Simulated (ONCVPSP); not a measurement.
# An ONCV potential for phosphorus, from input to tests

Task: generate the file, and judge it by its errors in other configurations, its logarithmic derivatives, its ghosts and its cutoff.

Method: ONCVPSP 4.0.1, PBE, scalar-relativistic.

## Step 1: The atom and the settings

The settings as typed:

```
element                 : phosphorus (P, Z = 15)
type                    : optimised norm-conserving Vanderbilt (ONCV)
frozen core             : [He]
valence charge          : 13
reference configuration : 2s2 2p6 3s2 3p3
partial waves           : 2s+3s: rc 0.75 bohr, ncon 4, nbas 9, qcut 20.9 1/bohr, 2 projectors; 2p+3p: rc 0.85 bohr, ncon 3, nbas 6, qcut 13.7 1/bohr, 2 projectors; d scattering state at 0.13 Ha: rc 0.65 bohr, ncon 4, nbas 8, qcut 15.2 1/bohr, 2 projectors, debl 1 Ha
local potential         : polynomial inside 0.60 bohr (lpopt 5, dvloc0 6 Ha)
core correction         : Teter function, fcfact 5, rcfact 1.25
```

The outer shells as boxes (Hund's rule for the drawing; the calculation is spin-unpolarised):

```
[He] core
2s [↑↓]
2p [↑↓][↑↓][↑↓]
3s [↑↓]
3p [↑ ][↑ ][↑ ]
```

An earlier all-electron run gives the scale for the radii.

All-electron outer shells of the reference configuration (PBE, scalar-relativistic, ld1.x):

```tsv
shell	level (eV)	outermost node (bohr)	outermost maximum (bohr)
1s	-2084.17	–	0.07
2s	-173.99	0.14	0.42
2p	-124.49	–	0.36
3s	-13.97	0.65	1.58
3p	-5.51	0.64	1.83
```

## Step 2: Generation

File P.dat:

```
# ATOM AND REFERENCE CONFIGURATION
# atsym  z   nc   nv     iexc    psfile
  P 15.00    1    4        4      upf
#
#   n    l    f
    1    0    2.00
    2    0    2.00
    2    1    6.00
    3    0    2.00
    3    1    3.00
#
# PSEUDOPOTENTIAL AND OPTIMIZATION
# lmax
    2
#
#   l,   rc,      ep,       ncon, nbas, qcut
    0    0.75    0.00    4    9   20.90
    1    0.85    0.00    3    6   13.70
    2    0.65    0.13    4    8   15.20
#
# LOCAL POTENTIAL
# lloc, lpopt,  rc(5),   dvloc0
    4    5    0.60    6.00
#
# VANDERBILT-KLEINMAN-BYLANDER PROJECTORs
# l, nproj, debl
    0    2    2.10
    1    2    1.30
    2    2    1.00
#
# MODEL CORE CHARGE
# icmod, fcfact, rcfact
    3    5.00    1.25
#
# LOG DERIVATIVE ANALYSIS
# epsh1, epsh2, depsh
   -8.00    5.00    0.04
#
# OUTPUT GRID
# rlmax, drl
    6.00    0.01
#
# TEST CONFIGURATIONS
# ncnf
    4
# nvcnf
#   n    l    f
    4
    2    0    2.00
    2    1    6.00
    3    0    2.00
    3    1    2.00
#
    4
    2    0    2.00
    2    1    6.00
    3    0    2.00
    3    1    1.00
#
    4
    2    0    2.00
    2    1    6.00
    3    0    2.00
    3    1    0.00
#
    4
    2    0    2.00
    2    1    6.00
    3    0    1.00
    3    1    3.00
#
```

The run is started by

```console
oncvpsp.x < P.dat > P.out
```

Output in P.out (without the consistency checks and plot data):

```text
ONCVPSP  (Optimized Norm-Conservinng Vanderbilt PSeudopotential)
scalar-relativistic version 4.0.1

#   n    l    f        energy (Ha)
    1    0    2.00    -7.6591891E+01
    2    0    2.00    -6.3940627E+00
    2    1    6.00    -4.5750485E+00
    3    0    2.00    -5.1336413E-01
    3    1    3.00    -2.0237180E-01

Reference configufation results
  iterations    26
  all-electron total energy (Ha)   -3.41902143D+02

Begin loop to  construct optimized pseudo wave functions
and semi-local pseudopoentials for all angular momenta

Calculating optimized projector #   1

 for l=   0

    Fraction of norm inside rc  0.858575
    Optimizing pswf for qcut=  20.90 a_B^-1,  ecut= 218.44 Ha
    Residual kinetic energy error=  7.42D-09 Ha

    Energy error per electron        Cutoff
         Ha          eV             Ha
         0.01000     0.27211       83.27
         0.00100     0.02721      114.30
         0.00010     0.00272      139.71
         0.00001     0.00027      161.58

Calculating optimized projector #   2

 for l=   0

    Fraction of norm inside rc  0.039898
    Optimizing pswf for qcut=  20.90 a_B^-1,  ecut= 218.44 Ha
    Residual kinetic energy error=  2.75D-09 Ha

    Energy error per electron        Cutoff
         Ha          eV             Ha
         0.01000     0.27211       45.40
         0.00100     0.02721       92.65
         0.00010     0.00272      123.59
         0.00001     0.00027      146.69

Calculating optimized projector #   1

 for l=   1

    Fraction of norm inside rc  0.919115
    Optimizing pswf for qcut=  13.68 a_B^-1,  ecut=  93.55 Ha
    Residual kinetic energy error=  2.68D-04 Ha

    Energy error per electron        Cutoff
         Ha          eV             Ha
         0.01000     0.27211       73.88
         0.00100     0.02721       85.98
         0.00010     0.00272      160.46

Calculating optimized projector #   2

 for l=   1

    Fraction of norm inside rc  0.030699
    Optimizing pswf for qcut=  13.68 a_B^-1,  ecut=  93.55 Ha
    Residual kinetic energy error=  1.15D-04 Ha

    Energy error per electron        Cutoff
         Ha          eV             Ha
         0.01000     0.27211       62.58
         0.00100     0.02721       79.79
         0.00010     0.00272       95.39
         0.00001     0.00027      196.47

   Wellstate for l =  2  n =  3
     eigenvalue =   0.1300
     asymptotic potential =   0.6300
     half-point radius = 10.5042

   Wellstate for l =  2  n =  4
     eigenvalue =   1.1300
     asymptotic potential =   1.6300
     half-point radius =  4.0789

Calculating optimized projector #   1

 for l=   2

    Fraction of norm inside rc  0.001302
    Optimizing pswf for qcut=  15.21 a_B^-1,  ecut= 115.65 Ha
    Residual kinetic energy error=  1.42D-06 Ha

    Energy error per electron        Cutoff
         Ha          eV             Ha
         0.01000     0.27211        8.32
         0.00100     0.02721       28.42
         0.00010     0.00272       61.36
         0.00001     0.00027       92.39

Calculating optimized projector #   2

 for l=   2

    Fraction of norm inside rc  0.011258
    Optimizing pswf for qcut=  15.21 a_B^-1,  ecut= 115.65 Ha
    Residual kinetic energy error=  1.35D-05 Ha

    Energy error per electron        Cutoff
         Ha          eV             Ha
         0.01000     0.27211       28.67
         0.00100     0.02721       61.62
         0.00010     0.00272       93.15
         0.00001     0.00027      119.42

Construct Vanderbilt / Kleinmman-Bylander projectors

B matrix Hermiticity error, ll=   0
   1   2    8.3177E-04

  Orthonormal projector coefficients  1.6856E+01 -7.4664E-01

B matrix Hermiticity error, ll=   1
   1   2    4.2879E-04

  Orthonormal projector coefficients -1.5129E+01 -4.8533E+00

B matrix Hermiticity error, ll=   2
   1   2    1.7410E-06

  Orthonormal projector coefficients -1.3756E+02 -6.3422E+00

Model core correction analysis
  based on d2Exc/dn_idn_j

d2excae - all-electron derivatives

   -9.146058D-02   -8.205153D-02   -5.425251D-03   -2.809983D-03
   -8.205301D-02   -8.999544D-02   -5.666356D-03   -3.845513D-03
   -5.424995D-03   -5.666224D-03   -3.600912D-02   -2.855045D-02
   -2.810026D-03   -3.845631D-03   -2.855124D-02   -2.687748D-02

d2excps - pseudofunction derivatives with no core correction

   -8.969004D-02   -8.514377D-02   -5.823406D-03   -3.404829D-03
   -8.514496D-02   -8.762326D-02   -5.610974D-03   -3.645669D-03
   -5.823179D-03   -5.610826D-03   -3.605182D-02   -2.857829D-02
   -3.404990D-03   -3.645809D-03   -2.857908D-02   -2.686827D-02

rms 2nd derivative error    1.346256E-03

rmatch, rhocmatch    0.1836  118.1120

Teter function model core charge with specified parameters

d2excps - pseudofunction derivatives with core correction

   -8.436858D-02   -8.513082D-02   -5.287958D-03   -3.384914D-03
   -8.513042D-02   -8.821393D-02   -5.598405D-03   -3.675693D-03
   -5.287644D-03   -5.598275D-03   -3.599813D-02   -2.857568D-02
   -3.384971D-03   -3.675844D-03   -2.857646D-02   -2.686967D-02

rms 2nd derivative error    2.138777E-03

Pseudoatom total energy -122.308980

Diagnostic tests using Vanderbilt-Kleinman-Bylander pseudopotentials
  1 or more projectors used as specified by nproj input data

   l    rcore       rmatch      e in        delta e   norm test  slope test

   0   0.7535194   0.7763979  -6.3940627  -0.0000406   1.0002418   1.0002566
   0   0.7535194   0.7763979  -0.5133641   0.0000287   1.0001037   1.0001056

   1   0.8543819   0.8803228  -4.5750485  -0.0001631   1.0001537   1.0001516
   1   0.8543819   0.8803228  -0.2023718   0.0000204   1.0001004   1.0001029

   2   0.6527440   0.6725627   0.1300000   0.0001758   1.0002050   1.0002050
   2   0.6527440   0.6725627   1.1300000   0.0002135   1.0002249   1.0002249

 Testing for bound ghosts
   n   l    E NL Schr. Eq   E Basis Diag.   E Cutoff

   1   0       -6.394103       -6.393894    615.01
   2   0       -0.513335        0.135017    615.01

   2   1       -4.575212       -4.574872    212.92
   3   1       -0.202351        0.311052    212.92

 Testing for highly-localized positive-energy ghosts
       l    <radius>/rc     E Basis Diag.   E Cutoff

       2        0.763225      399.164112    800.90  WARNING - GHOST(+)

Test configuration 0

   n   l     f        eae           eps        diff
   1   0  2.0000  -76.59189075
   2   0  2.0000   -6.39406272   -6.39410328   -4.06D-05
   2   1  6.0000   -4.57504848   -4.57521160   -1.63D-04
   3   0  2.0000   -0.51336413   -0.51333539    2.87D-05
   3   1  3.0000   -0.20237180   -0.20235135    2.04D-05

    Total energies and differences
      AE_ref= -3.41902143D+02  AE_tst= -3.41902143D+02  dif=  0.00D+00
      PS_ref= -1.22308980D+02  PS_tst= -1.22308980D+02  dif= -2.84D-14
      PSP excitation error=  2.84D-14

Test configuration 1

   n   l     f        eae           eps        diff
   1   0  2.0000  -76.99054902
   2   0  2.0000   -6.78485345   -6.78459871    2.55D-04
   2   1  6.0000   -4.96658816   -4.96565220    9.36D-04
   3   0  2.0000   -0.85579034   -0.85575192    3.84D-05
   3   1  2.0000   -0.52239719   -0.52232920    6.80D-05

    Total energies and differences
      AE_ref= -3.41902143D+02  AE_tst= -3.41544589D+02  dif=  3.58D-01
      PS_ref= -1.22308980D+02  PS_tst= -1.21951445D+02  dif=  3.58D-01
      PSP excitation error=  1.84D-05

Test configuration 2

   n   l     f        eae           eps        diff
   1   0  2.0000  -77.48150135
   2   0  2.0000   -7.25895834   -7.25827165    6.87D-04
   2   1  6.0000   -5.44219278   -5.43918557    3.01D-03
   3   0  2.0000   -1.24787342   -1.24779350    7.99D-05
   3   1  1.0000   -0.89209700   -0.89188769    2.09D-04

    Total energies and differences
      AE_ref= -3.41902143D+02  AE_tst= -3.40840950D+02  dif=  1.06D+00
      PS_ref= -1.22308980D+02  PS_tst= -1.21247895D+02  dif=  1.06D+00
      PSP excitation error=  1.08D-04

Test configuration 3

   n   l     f        eae           eps        diff
   1   0  2.0000  -78.05541584
   2   0  2.0000   -7.80532563   -7.80401649    1.31D-03
   2   1  6.0000   -5.99094681   -5.98470322    6.24D-03
   3   0  2.0000   -1.67625132   -1.67605802    1.93D-04

    Total energies and differences
      AE_ref= -3.41902143D+02  AE_tst= -3.39748055D+02  dif=  2.15D+00
      PS_ref= -1.22308980D+02  PS_tst= -1.20155293D+02  dif=  2.15D+00
      PSP excitation error=  4.00D-04

Test configuration 4

   n   l     f        eae           eps        diff
   1   0  2.0000  -77.04632613
   2   0  2.0000   -6.83943225   -6.84094289   -1.51D-03
   2   1  6.0000   -5.02065518   -5.02177031   -1.12D-03
   3   0  1.0000   -0.88118621   -0.88122415   -3.79D-05
   3   1  3.0000   -0.54429044   -0.54428473    5.71D-06

    Total energies and differences
      AE_ref= -3.41902143D+02  AE_tst= -3.41209421D+02  dif=  6.93D-01
      PS_ref= -1.22308980D+02  PS_tst= -1.21616233D+02  dif=  6.93D-01
      PSP excitation error= -2.48D-05
```

Run time: 4.7 s. Hardware: 1 thread of Intel Xeon 6975P-C, shared host.

All-electron and pseudo partial waves u(r) = r·R(r), from the program's wave files:

| r (bohr) | 2p AE | 2p PS | 2s AE | 2s PS |
| --- | --- | --- | --- | --- |
| 0.042 | 0.1403 | 0.0410 | -0.6495 | 0.1761 |
| 0.085 | 0.4215 | 0.1619 | -0.5381 | 0.3590 |
| 0.128 | 0.7136 | 0.3476 | -0.1411 | 0.5449 |
| 0.170 | 0.9576 | 0.5695 | 0.2966 | 0.7265 |
| 0.212 | 1.1441 | 0.8067 | 0.6868 | 0.9020 |
| 0.255 | 1.2745 | 1.0389 | 1.0006 | 1.0661 |
| 0.298 | 1.3502 | 1.2373 | 1.2223 | 1.2049 |
| 0.340 | 1.3803 | 1.3824 | 1.3584 | 1.3079 |
| 0.382 | 1.3756 | 1.4700 | 1.4274 | 1.3734 |
| 0.425 | 1.3439 | 1.4996 | 1.4440 | 1.4008 |
| 0.467 | 1.2941 | 1.4758 | 1.4206 | 1.3917 |
| 0.510 | 1.2299 | 1.4083 | 1.3679 | 1.3515 |
| 0.552 | 1.1589 | 1.3130 | 1.2970 | 1.2890 |
| 0.595 | 1.0815 | 1.1995 | 1.2125 | 1.2092 |
| 0.638 | 1.0024 | 1.0819 | 1.1213 | 1.1202 |
| 0.680 | 0.9255 | 0.9720 | 1.0300 | 1.0296 |
| 0.722 | 0.8504 | 0.8727 | 0.9395 | 0.9393 |
| 0.765 | 0.7766 | 0.7839 | 0.8499 | 0.8497 |
| 0.807 | 0.7081 | 0.7092 | 0.7666 | 0.7664 |
| 0.850 | 0.6422 | 0.6421 | 0.6867 | 0.6865 |
| 0.892 | 0.5821 | 0.5820 | 0.6143 | 0.6141 |
| 0.935 | 0.5252 | 0.5251 | 0.5461 | 0.5460 |
| 0.977 | 0.4739 | 0.4738 | 0.4855 | 0.4853 |
| 1.020 | 0.4257 | 0.4257 | 0.4292 | 0.4291 |
| 1.062 | 0.3829 | 0.3828 | 0.3797 | 0.3796 |
| 1.105 | 0.3430 | 0.3429 | 0.3343 | 0.3342 |

Densities times 4π (e/bohr³); a dash where the program caps the true core:

| r (bohr) | pseudo valence | true core | model core |
| --- | --- | --- | --- |
| 0.042 | 44.51 | – | 530.7 |
| 0.128 | 85.43 | 592.1 | 214.3 |
| 0.212 | 129.1 | 53.22 | 30.05 |
| 0.298 | 141.7 | 4.744 | 0.5483 |
| 0.382 | 118.3 | 0.4604 | 0.01234 |
| 0.467 | 79.33 | 0.04509 | 8.957e-05 |
| 0.552 | 45.29 | 0.004503 | 8.185e-05 |
| 0.638 | 23.45 | 0.0004418 | 4.578e-05 |
| 0.722 | 12.26 | 4.667e-05 | 0 |
| 0.807 | 6.815 | 4.878e-06 | 0 |
| 0.892 | 4.161 | 5.4e-07 | 0 |
| 0.977 | 2.805 | 7.918e-08 | 0 |
| 1.062 | 2.109 | 0 | 0 |

## Step 3: Transferability, from the output's test configurations

Energies count from the reference configuration 2s2 2p6 3s2 3p3; the error is all-electron less pseudo.

```csv
valence configuration,charge,ΔE all-electron (eV),error AE − PS (meV)
2s2 2p6 3s2 3p2,+1,9.730,+0.5
2s2 2p6 3s2 3p1,+2,28.877,+2.9
2s2 2p6 3s2 3p0,+3,58.616,+11
2s2 2p6 3s1 3p3,+1,18.850,-0.7
```

## Step 4: Scattering by logarithmic derivatives

Taken from the files of the generation run. The phase is arctan(r·R′/R) of the radial function R, unwrapped, with energies in Ha. A pole is an energy at which the radial function vanishes at the test radius. The pseudo phase is shifted by a multiple of π to meet the all-electron one at the reference energy. Levels narrower than the energy grid can be missing from the poles. The last column is the largest difference on the grid between −0.5 and +0.5 Ha.

| channel | radius (bohr) | reference (Ha) | poles AE | poles PS | window around the reference with phases within 0.05 rad (Ha) | largest difference near zero (rad) |
| --- | --- | --- | --- | --- | --- | --- |
| s | 0.76 | -0.51 | -3.48 | -3.48 | the whole range | 0.000 |
| p | 0.86 | -0.20 | -3.36 | -3.36 | the whole range | 0.000 |
| d | 0.66 | 0.13 | none | none | the whole range | 0.000 |

Phases (rad) along the scan:

| E (Ha) | s AE | s PS | p AE | p PS |
| --- | --- | --- | --- | --- |
| -7.96 | -0.735 | -0.735 | 0.870 | 0.870 |
| -7.24 | -1.015 | -1.015 | 0.682 | 0.683 |
| -6.52 | -1.204 | -1.204 | 0.319 | 0.319 |
| -5.80 | -1.334 | -1.334 | -0.344 | -0.344 |
| -5.08 | -1.429 | -1.429 | -0.984 | -0.984 |
| -4.36 | -1.501 | -1.501 | -1.331 | -1.331 |
| -3.64 | -1.559 | -1.559 | -1.519 | -1.519 |
| -2.92 | -1.608 | -1.608 | -1.640 | -1.640 |
| -2.20 | -1.651 | -1.651 | -1.731 | -1.731 |
| -1.48 | -1.691 | -1.691 | -1.811 | -1.811 |
| -0.76 | -1.729 | -1.729 | -1.889 | -1.889 |
| -0.04 | -1.767 | -1.767 | -1.972 | -1.972 |
| 0.68 | -1.806 | -1.806 | -2.070 | -2.070 |
| 1.40 | -1.846 | -1.846 | -2.193 | -2.192 |
| 2.12 | -1.891 | -1.891 | -2.356 | -2.355 |
| 2.84 | -1.940 | -1.940 | -2.581 | -2.579 |
| 3.56 | -1.998 | -1.998 | -2.884 | -2.880 |
| 4.28 | -2.067 | -2.067 | -3.243 | -3.236 |
| 5.00 | -2.151 | -2.151 | -3.585 | -3.577 |

## Step 5: Plane-wave cutoff and ghosts

Read off the output, the cutoffs (Ha) at which the residual kinetic energy of the hardest occupied pseudo-wave falls to 1 and 0.1 mHa per electron: 114 Ha and 160 Ha.

The program's own ghost test: no bound ghost flagged; GHOST(+) flagged for d at 10861.8 eV.

Cutoff (Ha) at which the first wave of each channel reaches a given error (Ha per electron):

| error | s | p | d |
| --- | --- | --- | --- |
| 1.0e-02 | 83.3 | 73.9 | 8.3 |
| 3.2e-03 | 99.7 | 80.2 | 16.4 |
| 1.0e-03 | 114.3 | 86.0 | 28.4 |
| 3.2e-04 | 127.6 | 93.6 | 43.6 |
| 1.0e-04 | 139.7 | 160.5 | 61.4 |
| 3.2e-05 | 151.0 | 233.2 | 77.9 |

## Step 6: Summary of results

| quantity | value |
| --- | --- |
| cutoffs for 1 and 0.1 mHa per electron, occupied waves | 114 Ha and 160 Ha |
| bound ghosts | none found |
| GHOST(+) flags | d at 10862 eV |
| largest test error (AE − PS) | +11 meV, for 2s2 2p6 3s2 3p0 |
| largest phase difference near zero energy, channels read | 0.000 rad |
| rms error of d²Exc/dn², without and with the model core | 1.35 and 2.14 mHa |

The worst unpolarised test, 2s2 2p6 3s2 3p0, is off by 11 meV on 58.6 eV; by total energies transferability rates as good. By its cutoff, 114 Ha for the looser tolerance, it is very hard. At the looser tolerance the 2s wave is the slowest; 3s needs 93 Ha. It is free of bound ghosts as far as tested. Near zero energy the phases of the channels with partial waves agree within 0.001 rad. The program also flags highly localised states, GHOST(+) (d). All of this concerns the isolated atom, not yet a solid.
